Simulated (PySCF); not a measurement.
# BH3O3 (boric acid) at 6 levels

We compute a comparison of 6 runs (BHLYP/def2-SVPD, BLYP/def2-SVPD, CAM-B3LYP/def2-SVPD, M06-2X/def2-SVPD, M06-L/def2-SVPD, TPSS/def2-SVPD) of BH3O3 (boric acid). 

Program for the calculation: PySCF 2.14.0.

2 further runs of the same task are left out: 2 set aside as unsound or not needed. Runs told in other sessions of the task aren't counted.

### Step 1. The molecule

The species is BH3O3 (7 atoms), meant as a singlet with charge 0. SMILES: `OB(O)O`. Geometry: relaxed at PBE0-D4/def2-TZVP. This is a higher conformer, about 20 kJ/mol above the lowest found by a separate search.

Bond lengths: O1–B2 1.367 Å, B2–O3 1.360 Å, B2–O4 1.376 Å, O1–H5 0.957 Å, O3–H6 0.959 Å, O4–H7 0.957 Å. Angles: O1–B2–O3 116.5°, O1–B2–O4 125.2°, O3–B2–O4 118.3°, B2–O1–H5 115.3°, B2–O3–H6 111.6°, B2–O4–H7 115.8°.

### Step 2. The energy at BHLYP/def2-SVPD (run 1)

input.xyz reads:

```xyz
7

O     -1.109700     0.802600     0.321900
B     -0.012200    -0.006800     0.228700
O      0.501200    -0.469300     1.400100
O      0.600700    -0.381300    -0.945400
H     -1.457400     1.118600    -0.511500
H      1.266800    -1.028200     1.254500
H      0.210500    -0.035700    -1.748300
```

calc.py reads:

```python
# OB(O)O
from pyscf import gto, dft

mol = gto.Mole()
mol.atom = 'input.xyz'
mol.verbose = 3
mol.basis = 'def2-svpd'
mol.spin = 0
mol.charge = 0
mol.max_memory = 1860
mol.build()

mf = dft.RKS(mol, xc='bhandhlyp')
mf.grids.level = 5
mf.conv_tol = 1e-10
mf.kernel()
if not mf.converged:
    mf = mf.newton().run(mf.mo_coeff, mf.mo_occ)

e_tot = mf.e_tot
print('E = %.10f Eh' % e_tot)
```

Run with:

```bash
$ OMP_NUM_THREADS=1 python calc.py
```

What it wrote:

```text
converged SCF energy = -252.202344130608
E = -252.2023441306 Eh
```

Run time: 15 s. Hardware: 1 thread of Intel Xeon 6975P-C (Granite Rapids), shared host; peak memory 0.59 GiB.

### Step 3. A single-point energy at BLYP/def2-SVPD (run 2)

mol.xyz reads:

```xyz
7
BH3O3
O     -1.109700     0.802600     0.321900
B     -0.012200    -0.006800     0.228700
O      0.501200    -0.469300     1.400100
O      0.600700    -0.381300    -0.945400
H     -1.457400     1.118600    -0.511500
H      1.266800    -1.028200     1.254500
H      0.210500    -0.035700    -1.748300
```

calc.py reads:

```python
# OB(O)O
from pyscf import gto, dft

mol = gto.M(
    atom='mol.xyz',
    max_memory=1860,
    basis='def2-svpd',
    verbose=4,
    charge=0,
)

ks = dft.RKS(mol, xc='blyp')
ks.grids.level = 5
ks.conv_tol = 1e-10
ks.kernel()
if not ks.converged:
    ks = ks.newton().run(ks.mo_coeff, ks.mo_occ)

energy = ks.e_tot
print('Final energy', energy)
```

Run with:

```bash
$ OMP_NUM_THREADS=1 python calc.py
```

What it wrote:

```text
PySCF version 2.14.0

[... 79 lines left out ...]
converged SCF energy = -252.276424537947
Final energy -252.27642453794675
```

It took 13 s on 1 thread of Intel Xeon 6975P-C (Granite Rapids), shared host; peak memory 0.59 GiB.

Run 3 isn't shown in full; the table further down has it.

### Step 4. A single-point energy at M06-2X/def2-SVPD (run 4)

job.py reads:

```python
# OB(O)O
from pyscf import gto, dft

system = gto.M(
    atom='''
O     -2.097029     1.516694     0.608303
B     -0.023055    -0.012850     0.432180
O      0.947131    -0.886848     2.645806
O      1.135158    -0.720553    -1.786547
H     -2.754087     2.113848    -0.966595
H      2.393905    -1.943016     2.370661
H      0.397787    -0.067463    -3.303808
''',
    max_memory=1860,
    verbose=3,
    basis='def2-svpd',
    unit='bohr',
)

myscf = dft.RKS(system, xc='m06-2x')
myscf.grids.level = 5
myscf.conv_tol = 1e-10
myscf.kernel()
if not myscf.converged:
    myscf = myscf.newton().run(myscf.mo_coeff, myscf.mo_occ)

e_final = myscf.e_tot
print('E(%s) = %.9f' % ('M06-2X', e_final))
```

Run with:

```bash
$ OMP_NUM_THREADS=1 python job.py
```

What it wrote:

```text
converged SCF energy = -252.230281765744
E(M06-2X) = -252.230281766
```

Run time: 26 s. Hardware: 1 thread of Intel Xeon 6975P-C (Granite Rapids), shared host; peak memory 0.63 GiB.

Run 5 isn't shown in full; the table further down has it.

### Step 5. The energy at TPSS/def2-SVPD (run 6)

input.py reads:

```python
from pyscf import gto, dft

mol = gto.M(
    atom='''
O     -1.109700     0.802600     0.321900
B     -0.012200    -0.006800     0.228700
O      0.501200    -0.469300     1.400100
O      0.600700    -0.381300    -0.945400
H     -1.457400     1.118600    -0.511500
H      1.266800    -1.028200     1.254500
H      0.210500    -0.035700    -1.748300
''',
    verbose=3,
    max_memory=1860,
    charge=0,
    spin=0,
    basis='def2-svpd',
)

calc0 = dft.RKS(mol)
calc0.xc = 'tpss'
calc0.conv_tol = 1e-10
calc0.grids.level = 5
calc0.kernel()
if not calc0.converged:
    calc0 = calc0.newton().run(calc0.mo_coeff, calc0.mo_occ)

etot = calc0.e_tot
print('E(%s) = %.9f' % ('TPSS', etot))
```

Run with:

```bash
$ OMP_NUM_THREADS=1 python input.py
```

What it wrote:

```text
converged SCF energy = -252.344317264616
E(TPSS) = -252.344317265
```

Wall time 26 s (1 thread of Intel Xeon 6975P-C (Granite Rapids), shared host); peak memory 0.63 GiB.

### Step 6. All runs side by side

| run | level | energy (Eh) | dipole moment (D) | HOMO energy (eV) | LUMO energy (eV) | wall time |
| --- | --- | --- | --- | --- | --- | --- |
| 1 | BHLYP/def2-SVPD | -252.202344 | 3.08 | -11.02 | -0.02 | 15 s |
| 2 | BLYP/def2-SVPD | -252.276425 | 2.88 | -7.52 | -1.22 | 13 s |
| 3 | CAM-B3LYP/def2-SVPD | -252.242242 | 3.04 | -10.86 | 0.10 | 19 s |
| 4 | M06-2X/def2-SVPD | -252.230282 | 3.03 | -11.00 | -0.22 | 26 s |
| 5 | M06-L/def2-SVPD | -252.287352 | 2.93 | -7.89 | -0.49 | 23 s |
| 6 | TPSS/def2-SVPD | -252.344317 | 2.87 | -7.68 | -0.97 | 26 s |

### Step 7. Results

```
            quantity          value
 run 6: total energy  -252.34432 Eh
run 6: dipole moment         2.87 D
  run 6: HOMO energy       -7.68 eV
  run 6: LUMO energy       -0.97 eV
run 6: HOMO–LUMO gap        6.70 eV
```

**Reading.** The dipole moment (its size) runs from 2.87 D (TPSS/def2-SVPD) to 3.08 D (BHLYP/def2-SVPD). The HOMO–LUMO gap runs from 6.30 eV (BLYP/def2-SVPD) to 10.99 eV (BHLYP/def2-SVPD). Totals of different functionals can't be ranked against each other. All runs together took 2 min, the longest 26 s.
